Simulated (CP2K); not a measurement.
# InHF (SMILES [F][InH]), step by step

Wanted: a geometry optimisation (doublet InHF, GFN0-xTB), then energy and forces (singlet InHF+, GFN0-xTB), then a structure relaxation (singlet InHF+, GFN0-xTB), then energy and forces (doublet InHF, GFN0-xTB) of FHIn. 

Program for the calculation: CP2K 2026.2.

## (1) The structure to begin with

InHF: 3 atoms, total charge 0, spin state doublet. SMILES: `[F][InH]`. Geometry: relaxed at PBE0-D4/def2-TZVP. The run starts from this shape.

Bond lengths: F1–In2 1.970 Å, In2–H3 1.779 Å. Angles: F1–In2–H3 113.8°.

## (2) A structure relaxation at GFN0-xTB (run 1)

run.inp reads:

```
&force_eval
   method QUICKSTEP
   &dft
      multiplicity 2
      spin_polarized T
      ! Quickstep
      &qs
         method XTB
         eps_default 1.0E-10
         &xtb
            gfn_type 0
            check_atomic_charges F
         &end
      &end
      &poisson
         periodic NONE
         poisson_solver ANALYTIC
      &end
      &scf
         scf_guess ATOMIC
         eps_scf 1.0E-07
         max_scf 150
         added_mos 4
         &diagonalization
            algorithm STANDARD
         &end
         &mixing
            method DIRECT_P_MIXING
            alpha 0.4
         &end
         &smear ON
            method FERMI_DIRAC
            electronic_temperature [K] 300
         &end
      &end
      ! extra output
      &print
         &moments
            periodic F
            reference COM
            max_moment 1
         &end
         &mulliken OFF
         &end
         &hirshfeld OFF
         &end
      &end
   &end
   ! atoms, cell and kinds
   &subsys
      ! box in angstrom
      &cell
         abc 13.7 14.4 13.2
         periodic NONE
      &end
      &coord
         F      1.088400     0.989500     0.694300
         In    -0.522500     0.355100    -0.244800
         H     -0.576900    -1.409400    -0.462800
      &end
      &topology
         &center_coordinates
         &end
      &end
   &end
&end
&motion
   &geo_opt
      optimizer BFGS
      max_iter 100
      max_force 4.5E-04
      rms_force 3.0E-04
   &end
   &print
      &trajectory
         &each
            geo_opt 1
         &end
      &end
      &forces ON
         &each
            geo_opt 1
         &end
      &end
      &restart OFF
      &end
      &restart_history OFF
      &end
   &end
&end
&global
   project_name run
   run_type GEO_OPT
   print_level LOW
&end
```

Started as:

```
$ OMP_NUM_THREADS=1 cp2k.psmp -i run.inp -o run.out
```

Log:

```text
CP2K| version string:                                       CP2K version 2026.2
[...]
 GLOBAL| Method name                                                        CP2K
[...]
 GLOBAL| Run type                                                        GEO_OPT
[...]
                             - Atoms:                                          3
[...]
                             - Spherical basis functions:                     15
[...]
 Number of electrons:                                                          6
[...]
 ENERGY| Total FORCE_EVAL ( QS ) energy [hartree]             -5.720449353478230
[...]
 OPT| Step number                                                              0
[...]
 OPT| Total energy [hartree]                                       -5.7204493535
[...]
 OPT| Step number                                                             11
[...]
 OPT| Total energy [hartree]                                       -5.7280128814
[...]
 OPT| Step number                                                             12
[...]
 OPT| Total energy [hartree]                                       -5.7280129944
[...]
 ***                    GEOMETRY OPTIMIZATION COMPLETED                      ***
[...]
  Fermi energy:                                                -0.40408087557448
[...]
 TB_DIPOLE| Moment [Debye]         -5.13471438       2.55944206      -2.50371990
 TB_DIPOLE| Derivative [a.u.]       0.00000000       0.00000000       0.00000000
 ENERGY| Total FORCE_EVAL ( QS ) energy [hartree]             -5.728012994440005
[...]
```

It took 1.2 s on 1 thread of Intel Xeon 6975P-C (Granite Rapids), shared host; peak memory 0.19 GiB.

## (3) The singlet cation: energy and gradient at GFN0-xTB (run 2)

run.inp reads:

```
&GLOBAL
  PROJECT_NAME run
  RUN_TYPE ENERGY_FORCE
  PRINT_LEVEL MEDIUM
&END GLOBAL

&FORCE_EVAL
  METHOD QS
  &DFT
    CHARGE 1
    &QS
      METHOD XTB
      EPS_DEFAULT 1.0E-10
      &XTB
        GFN_TYPE 0
        CHECK_ATOMIC_CHARGES F
      &END XTB
    &END QS
    ! cluster boundary conditions
    &POISSON
      PERIODIC NONE
      POISSON_SOLVER ANALYTIC
    &END POISSON
    &SCF
      SCF_GUESS ATOMIC
      EPS_SCF 1.0E-07
      MAX_SCF 150
      ADDED_MOS 8
      &DIAGONALIZATION
        ALGORITHM STANDARD
      &END DIAGONALIZATION
      &MIXING
        METHOD DIRECT_P_MIXING
        ALPHA 0.4
      &END MIXING
      &SMEAR ON
        METHOD FERMI_DIRAC
        ELECTRONIC_TEMPERATURE [K] 300
      &END SMEAR
    &END SCF
    &PRINT
      &MOMENTS
        PERIODIC F
        REFERENCE COM
        MAX_MOMENT 1
      &END MOMENTS
      &MO ON
        ENERGIES T
        OCCUPATION_NUMBERS T
        NDIGITS 6
        &EACH
          QS_SCF 0
        &END EACH
        ADD_LAST NUMERIC
      &END MO
      &HIRSHFELD OFF
      &END HIRSHFELD
    &END PRINT
  &END DFT
  &SUBSYS
    &CELL
      ABC 13.9 14.1 13
      PERIODIC NONE
    &END CELL
    &COORD
      F      7.700847     8.176682     7.164585
      In     5.828849     7.924795     6.125143
      H      6.242054     6.063572     6.149723
    &END COORD
    &TOPOLOGY
      &CENTER_COORDINATES
      &END CENTER_COORDINATES
    &END TOPOLOGY
  &END SUBSYS
  &PRINT
    &FORCES ON
    &END FORCES
  &END PRINT
&END FORCE_EVAL
```

Started as:

```
$ OMP_NUM_THREADS=1 cp2k.psmp -i run.inp > run.out 2>&1
```

Log:

```text
CP2K| version string:                                       CP2K version 2026.2
[...]
 GLOBAL| Method name                                                        CP2K
[...]
 GLOBAL| Run type                                                   ENERGY_FORCE
[...]
                             - Atoms:                                          3
[...]
                             - Spherical basis functions:                     15
[...]
 Number of electrons:                                                         10
[...]
  Fermi energy:                                                -0.42307040612232
[...]
 TB_DIPOLE| Moment [Debye]         -4.69794816       1.03928417      -2.42994520
 TB_DIPOLE| Derivative [a.u.]       0.00000000       0.00000000       0.00000000
[...]
 ENERGY| Total FORCE_EVAL ( QS ) energy [hartree]             -3.895621786780766
 FORCES| Atomic forces [hartree/bohr]
 FORCES|   Atom     x               y               z               |f|
 FORCES|      1 -1.37637101E-02  4.61362193E-03 -6.95141670E-03   1.60949500E-02
 FORCES|      2  2.27528977E-02 -1.58121605E-02  1.06166540E-02   2.96720764E-02
 FORCES|      3 -8.98918765E-03  1.11985386E-02 -3.66523731E-03   1.48204833E-02
 FORCES| Sum    -6.93889390E-18 -6.93889390E-18 -2.42861287E-17
 FORCES| Total atomic force                                       2.61937501E-17
[...]
```

It took 0.87 s on 1 thread of Intel Xeon 6975P-C (Granite Rapids), shared host; peak memory 0.19 GiB.

## (4) The singlet cation: a structure relaxation at GFN0-xTB (run 3)

qs.inp reads:

```
&GLOBAL
   PROJECT_NAME qs
   RUN_TYPE GEO_OPT
   PRINT_LEVEL LOW
&END GLOBAL
&FORCE_EVAL
   METHOD QS
   &DFT
      CHARGE 1
      ! Quickstep
      &QS
         METHOD XTB
         EPS_DEFAULT 1.0E-10
         &XTB
            GFN_TYPE 0
            CHECK_ATOMIC_CHARGES F
         &END XTB
      &END QS
      &POISSON
         PERIODIC NONE
         POISSON_SOLVER ANALYTIC
      &END POISSON
      &SCF
         SCF_GUESS ATOMIC
         EPS_SCF 1.0E-07
         MAX_SCF 150
         ADDED_MOS 8
         &DIAGONALIZATION
            ALGORITHM STANDARD
         &END DIAGONALIZATION
         &MIXING
            METHOD DIRECT_P_MIXING
            ALPHA 0.4
         &END MIXING
         &SMEAR ON
            METHOD FERMI_DIRAC
            ELECTRONIC_TEMPERATURE [K] 300
         &END SMEAR
      &END SCF
      &PRINT
         &MOMENTS
            PERIODIC F
            REFERENCE COM
            MAX_MOMENT 1
         &END MOMENTS
         &MULLIKEN OFF
         &END MULLIKEN
         &HIRSHFELD OFF
         &END HIRSHFELD
      &END PRINT
   &END DFT
   &SUBSYS
      ! vacuum box
      &CELL
         ABC 13.9 14.1 13
         PERIODIC NONE
      &END CELL
      &COORD
         F      7.700847     8.176682     7.164585
         In     5.828849     7.924795     6.125143
         H      6.242054     6.063572     6.149723
      &END COORD
      &TOPOLOGY
         &CENTER_COORDINATES
         &END CENTER_COORDINATES
      &END TOPOLOGY
   &END SUBSYS
&END FORCE_EVAL
&MOTION
   &GEO_OPT
      OPTIMIZER BFGS
      MAX_ITER 100
      MAX_FORCE 4.5E-04
      RMS_FORCE 3.0E-04
   &END GEO_OPT
   ! extra output
   &PRINT
      &TRAJECTORY
         &EACH
            GEO_OPT 1
         &END EACH
      &END TRAJECTORY
      &FORCES ON
         &EACH
            GEO_OPT 1
         &END EACH
      &END FORCES
      &RESTART OFF
      &END RESTART
      &RESTART_HISTORY OFF
      &END RESTART_HISTORY
   &END PRINT
&END MOTION
```

Started as:

```
$ OMP_NUM_THREADS=1 cp2k.psmp -i qs.inp > qs.out 2>&1
```

Log:

```text
CP2K| version string:                                       CP2K version 2026.2
[...]
 GLOBAL| Method name                                                        CP2K
[...]
 GLOBAL| Run type                                                        GEO_OPT
[...]
                             - Atoms:                                          3
[...]
                             - Spherical basis functions:                     15
[...]
 Number of electrons:                                                         10
[...]
 ENERGY| Total FORCE_EVAL ( QS ) energy [hartree]             -3.895621786780766
[...]
 OPT| Step number                                                              0
[...]
 OPT| Total energy [hartree]                                       -3.8956217868
[...]
 OPT| Step number                                                             12
[...]
 OPT| Total energy [hartree]                                       -3.9174254628
[...]
 OPT| Step number                                                             13
[...]
 OPT| Total energy [hartree]                                       -3.9174254809
[...]
 ***                    GEOMETRY OPTIMIZATION COMPLETED                      ***
[...]
  Fermi energy:                                                -0.39056906660509
[...]
 TB_DIPOLE| Moment [Debye]         -2.24271343      -3.09781927      -1.54410546
 TB_DIPOLE| Derivative [a.u.]       0.00000000       0.00000000       0.00000000
 ENERGY| Total FORCE_EVAL ( QS ) energy [hartree]             -3.917425480855794
[...]
```

It took 1 s on 1 thread of Intel Xeon 6975P-C (Granite Rapids), shared host; peak memory 0.18 GiB.

Step by step:

```csv
step,energy from the first frame kept (eV),largest force (eV/Å)
1,0.0000,0.8633
2,-0.1112,0.8177
3,-0.1867,1.0144
4,-0.2748,0.5799
5,-0.3170,0.6365
6,-0.3439,0.2832
7,-0.3560,0.2418
8,-0.3871,0.2109
9,-0.3967,0.0475
10,-0.3991,0.0816
11,-0.3997,0.0094
12,-0.3997,0.0005
13,-0.3997,0.0001
14,-0.3997,0.0001
```

After the run. Bond lengths: F1–In2 1.946 Å, In2–H3 1.709 Å. Angles: F1–In2–H3 180.0°.

## (5) Energy and gradient at GFN0-xTB (run 4)

job.inp reads:

```
&GLOBAL
  PROJECT job
  RUN_TYPE ENERGY_FORCE
  PRINT_LEVEL MEDIUM
&END

&FORCE_EVAL
  METHOD QUICKSTEP
  &DFT
    CHARGE 0
    MULTIPLICITY 2
    SPIN_POLARIZED T
    &QS
      METHOD XTB
      EPS_DEFAULT 1.0E-10
      &XTB
        GFN_TYPE 0
        CHECK_ATOMIC_CHARGES F
      &END
    &END
    &POISSON
      PERIODIC NONE
      POISSON_SOLVER ANALYTIC
    &END
    &SCF
      SCF_GUESS ATOMIC
      EPS_SCF 1.0E-07
      MAX_SCF 150
      ADDED_MOS 4
      &DIAGONALIZATION
        ALGORITHM STANDARD
      &END
      &MIXING
        METHOD DIRECT_P_MIXING
        ALPHA 0.4
      &END
      &SMEAR ON
        METHOD FERMI_DIRAC
        ELECTRONIC_TEMPERATURE [K] 300
      &END
    &END
    &PRINT
      &MOMENTS
        PERIODIC F
        REFERENCE COM
        MAX_MOMENT 1
      &END
      &MO ON
        ENERGIES T
        OCCUPATION_NUMBERS T
        NDIGITS 6
        &EACH
          QS_SCF 0
        &END
        ADD_LAST NUMERIC
      &END
      &HIRSHFELD OFF
      &END
    &END
  &END
  &SUBSYS
    &CELL
      ABC [angstrom] 14 14.7 13.4
      PERIODIC NONE
    &END
    &COORD
      F      7.791135     8.720744     7.034051
      In     6.732690     7.258749     6.305315
      H      5.803381     5.975174     5.665493
    &END
    &TOPOLOGY
      &CENTER_COORDINATES
      &END
    &END
  &END
  &PRINT
    &FORCES ON
    &END
  &END
&END
```

Started as:

```
$ OMP_NUM_THREADS=1 cp2k.psmp job.inp > job.out
```

Log:

```text
CP2K| version string:                                       CP2K version 2026.2
[...]
 GLOBAL| Method name                                                        CP2K
[...]
 GLOBAL| Run type                                                   ENERGY_FORCE
[...]
                             - Atoms:                                          3
[...]
                             - Spherical basis functions:                     15
[...]
 Number of electrons:                                                          6
[...]
  Fermi energy:                                                -0.35892524858688
[...]
 TB_DIPOLE| Moment [Debye]         -1.20822618      -1.66895762      -0.83186643
 TB_DIPOLE| Derivative [a.u.]       0.00000000       0.00000000       0.00000000
[...]
 ENERGY| Total FORCE_EVAL ( QS ) energy [hartree]             -5.711842551420878
 FORCES| Atomic forces [hartree/bohr]
 FORCES|   Atom     x               y               z               |f|
 FORCES|      1  1.84959345E-02  2.55478257E-02  1.27343922E-02   3.40140520E-02
 FORCES|      2  6.41427078E-04  8.84969138E-04  4.41531592E-04   1.17879142E-03
 FORCES|      3 -1.91373615E-02 -2.64327949E-02 -1.31759238E-02   3.51928433E-02
 FORCES| Sum     0.00000000E+00 -6.93889390E-18 -1.73472348E-18
 FORCES| Total atomic force                                       7.15244812E-18
[...]
```

Run time: 0.89 s. Hardware: 1 thread of Intel Xeon 6975P-C (Granite Rapids), shared host; peak memory 0.18 GiB.

## (6) Results

| quantity | value |
| --- | --- |
| singlet cation, run 2: total energy | -3.89562 Eh |
| singlet cation, run 2: HOMO energy | -12.06 eV |
| singlet cation, run 2: LUMO energy | -10.97 eV |
| singlet cation, run 2: HOMO–LUMO gap | 1.09 eV |
| singlet cation, run 2: dispersion energy | -0.42 kJ/mol |
| singlet cation, run 2: largest force on an atom | 1.526 eV/Å |
| singlet cation, run 3: total energy at the end | -3.91743 Eh |
| singlet cation, run 3: dispersion energy | -0.41 kJ/mol |
| run 1, GFN0-xTB | no result (the spin typed was ignored) |
| run 4, GFN0-xTB | no result (the spin typed was ignored) |

What this shows: The optimisation (singlet cation, run 3) took 13 steps and changed the energy by -0.593 eV. 2 of the 4 runs ended normally but are set aside, since settings or state are in doubt.
